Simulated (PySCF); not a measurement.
# Dy(Cp)2(NH2): forces at shaken geometries

Aim: move all atoms of relaxed Dy(Cp)2(NH2) at random and read energies and forces. It is a constructed species; whether it can be made isn't addressed.

Program: PySCF 2.14.0. Level of theory: r2SCAN, Dy lcecp-1-SVP with ECP55, C def2-SVP, H def2-SVP, N def2-SVP; scalar-relativistic core potentials, no spin–orbit coupling. These are calculated values, not measurements.

3 further runs of the same task are left out: 2 for a known fault of the program, 1 that didn't finish. Runs told in other sessions of the task aren't counted.

### Step 1. Starting geometry

24 atoms, charge 0, spin multiplicity 1.

Bond lengths: Dy1–C2 2.684 Å, Dy1–C3 2.687 Å, Dy1–C4 2.679 Å, Dy1–C5 2.674 Å, Dy1–C6 2.686 Å, Dy1–C12 2.684 Å, Dy1–C13 2.687 Å, Dy1–C14 2.679 Å, Dy1–C15 2.674 Å, Dy1–C16 2.686 Å, Dy1–N22 2.175 Å, C2–C3 1.423 Å, C2–C6 1.421 Å, C2–H7 1.093 Å, C3–C4 1.418 Å, C3–H8 1.091 Å, C4–C5 1.424 Å, C4–H9 1.092 Å and more. Angles: C2–Dy1–C3 30.7°, C2–Dy1–C4 50.7°, C2–Dy1–C5 50.8°, C2–Dy1–C6 30.7°, C2–Dy1–C12 140.4°, C2–Dy1–C13 154.1°, C2–Dy1–C14 124.9°, C2–Dy1–C15 103.7°, C2–Dy1–C16 111.2°, C2–Dy1–N22 109.8°, C3–Dy1–C4 30.6°, C3–Dy1–C5 50.8°, C3–Dy1–C6 50.7°, C3–Dy1–C12 154.1°, C3–Dy1–C13 173.2°, C3–Dy1–C14 150.6°, C3–Dy1–C15 134.5°, C3–Dy1–C16 136.0° and more.

As a file:

```xyz
24

Dy    0.0000    0.0000   -0.2097
C     2.2351   -1.1742    0.6999
C     2.6616   -0.3369   -0.3682
C     2.4695    1.0111    0.0293
C     1.9264    1.0096    1.3460
C     1.7910   -0.3417    1.7622
H     2.2806   -2.2659    0.7159
H     3.0714   -0.6730   -1.3221
H     2.7151    1.8941   -0.5647
H     1.6909    1.8912    1.9467
H     1.4163   -0.6806    2.7301
C    -2.2351    1.1742    0.6999
C    -2.6616    0.3369   -0.3682
C    -2.4695   -1.0111    0.0293
C    -1.9264   -1.0096    1.3460
C    -1.7910    0.3417    1.7622
H    -2.2806    2.2659    0.7159
H    -3.0714    0.6730   -1.3221
H    -2.7151   -1.8941   -0.5647
H    -1.6909   -1.8912    1.9467
H    -1.4163    0.6806    2.7301
N     0.0000    0.0000   -2.3850
H    -0.8125   -0.0184   -3.0031
H     0.8125    0.0184   -3.0031
```

Formal oxidation states: Dy +3. Ligands: Cp is cyclopentadienyl. Each metal's 9 4f electrons lie in its core potential, so multiplicities, spins and levels count the valence alone. An earlier session relaxed this geometry at r2SCAN, Dy lcecp-1-SVP with ECP55, C def2-SVP, H def2-SVP, N def2-SVP (singlet, point group C2).

Its energy there is -479.654120 Eh.

### Step 2. Atoms moved at random, σ = 0.03 Å

run.py (the lines that set the calculation) reads:

```python
mol = gto.M(atom='''
Dy    -0.05036    -0.02359    -0.22181
C      2.24633    -1.21706     0.69298
C      2.66346    -0.29276    -0.33631
C      2.50633     1.00723     0.01405
C      1.89093     0.98755     1.30854
C      1.73532    -0.29944     1.75954
H      2.27103    -2.27593     0.73917
H      3.06809    -0.68312    -1.32395
H      2.71008     1.91902    -0.58483
H      1.71601     1.90773     1.95139
H      1.40591    -0.69268     2.75252
C     -2.22568     1.17281     0.71721
C     -2.62484     0.33488    -0.38819
C     -2.46190    -1.00423     0.03222
C     -1.88030    -0.99301     1.35299
C     -1.82663     0.33319     1.79099
H     -2.28184     2.22483     0.70659
H     -3.06788     0.67146    -1.33935
H     -2.75206    -1.85498    -0.52619
H     -1.67854    -1.96339     1.96034
H     -1.41660     0.67253     2.72366
N      0.05180     0.04119    -2.38285
H     -0.82278     0.01377    -3.02545
H      0.82413     0.01400    -3.02376''',
    basis={'Dy': 'lcecp-1-SVP', 'C': 'def2-SVP', 'H': 'def2-SVP', 'N': 'def2-SVP'},
    ecp={'Dy': 'lcecp-1-SVP'},
    charge=0, spin=0)
mf = dft.RKS(mol, xc='R2SCAN')
mf.grids.atom_grid = (50, 194)  # f atoms: unpruned, at least (60, 302)
mf = mf.density_fit()  # fitting sets: Dy AutoAux, C def2-universal-JKFIT, H def2-universal-JKFIT, N def2-universal-JKFIT
mf.conv_tol = 1e-08; mf.max_cycle = 55
mf.kernel(dm0)  # dm0: the density of the relaxed state
```

Command:

```bash
OMP_NUM_THREADS=4 python run.py
```

### Step 3. Atoms moved at random, σ = 0.1 Å

run.py (the lines that set the calculation) reads:

```python
mol = gto.M(atom='''
Dy    -0.03623    -0.09585    -0.15327
C      2.37594    -1.01189     0.71443
C      2.78912    -0.45469    -0.38314
C      2.55489     1.11184     0.10272
C      1.94167     1.08179     1.20360
C      1.75058    -0.48642     1.84667
H      2.18220    -2.25932     0.63947
H      3.00928    -0.54208    -1.34342
H      2.78322     1.82429    -0.66910
H      1.71174     2.04912     1.95314
H      1.53041    -0.65739     2.76373
C     -2.36691     1.13571     0.75797
C     -2.71182     0.07253    -0.32127
C     -2.44638    -1.02929     0.12156
C     -1.98836    -0.92825     1.33356
C     -1.69248     0.36524     1.80542
H     -2.31198     2.42209     0.78845
H     -2.98654     0.69934    -1.43641
H     -2.64116    -1.76823    -0.46099
H     -1.69127    -2.07202     1.93479
H     -1.50134     0.56204     2.69865
N     -0.10680    -0.15242    -2.36552
H     -0.88651     0.06244    -3.12605
H      0.73874     0.07141    -3.05549''',
    basis={'Dy': 'lcecp-1-SVP', 'C': 'def2-SVP', 'H': 'def2-SVP', 'N': 'def2-SVP'},
    ecp={'Dy': 'lcecp-1-SVP'},
    charge=0, spin=0)
mf = dft.RKS(mol, xc='R2SCAN')
mf.grids.atom_grid = (50, 194)  # f atoms: unpruned, at least (60, 302)
mf = mf.density_fit()  # fitting sets: Dy AutoAux, C def2-universal-JKFIT, H def2-universal-JKFIT, N def2-universal-JKFIT
mf.conv_tol = 1e-08; mf.max_cycle = 55
mf.kernel(dm0)  # dm0: the density of the relaxed state
```

### Step 4. Atoms moved at random, σ = 0.1 Å

run.py (the lines that set the calculation) reads:

```python
mol = gto.M(atom='''
Dy     0.23292     0.02536    -0.29790
C      2.41745    -1.13204     0.70298
C      2.37869    -0.35527    -0.44558
C      2.51000     0.93197     0.02338
C      1.92050     0.94983     1.25655
C      1.75528    -0.26280     1.86615
H      2.24442    -2.25473     0.80810
H      3.04018    -0.88037    -1.51993
H      2.76379     1.91692    -0.74016
H      1.70215     1.72301     1.98115
H      1.34851    -0.90734     2.82785
C     -2.16034     1.30594     0.76418
C     -2.67982     0.38058    -0.32102
C     -2.68109    -0.91476     0.05094
C     -2.04249    -0.95905     1.42674
C     -1.71609     0.45148     1.70394
H     -2.18871     2.40398     0.77059
H     -2.98642     0.81211    -1.22053
H     -2.65048    -1.94149    -0.70376
H     -1.76052    -1.79555     1.83451
H     -1.55897     0.63565     2.72798
N      0.07324     0.01637    -2.29904
H     -0.78505    -0.01654    -2.92090
H      0.82284    -0.13329    -2.92672''',
    basis={'Dy': 'lcecp-1-SVP', 'C': 'def2-SVP', 'H': 'def2-SVP', 'N': 'def2-SVP'},
    ecp={'Dy': 'lcecp-1-SVP'},
    charge=0, spin=0)
mf = dft.RKS(mol, xc='R2SCAN')
mf.grids.atom_grid = (50, 194)  # f atoms: unpruned, at least (60, 302)
mf = mf.density_fit()  # fitting sets: Dy AutoAux, C def2-universal-JKFIT, H def2-universal-JKFIT, N def2-universal-JKFIT
mf.conv_tol = 1e-08; mf.max_cycle = 55
mf.kernel(dm0)  # dm0: the density of the relaxed state
```

Q: Predict the outcome of this session. Wanted: for each run, σ; energy rise; harmonic estimate −½ F·u; largest force component.

**Answer**, as computed:

| σ (Å) | energy rise (eV) | harmonic estimate −½ F·u (eV) | largest force component (eV/Å) |
| --- | --- | --- | --- |
| 0.03 | 0.778 | 0.770 | 4.33 |
| 0.1 | 10.494 | 9.960 | 19.51 |
| 0.1 | 7.115 | 6.862 | 8.91 |

Every displacement raises the energy. For a harmonic well the rise equals −½ F·u; the two differ by at most 5 % here (a move with σ = 0.1 Å), from anharmonicity, the grid and the small forces left at the relaxed point. The largest moves cost over 1 eV, far outside the harmonic range, so agreement there can come from errors that cancel between squeezed and stretched bonds. The bases are small and lack diffuse functions. Spin–orbit coupling is left out. The core potential fixes the 4f count, so no charge can pass from the ligands into that shell.

Time and hardware: 3 timed runs behind this (inputs of 24 atoms) took 49 s to 19 min of wall time each, on 4 threads of Arm Neoverse N1. The hosts were shared with other jobs.
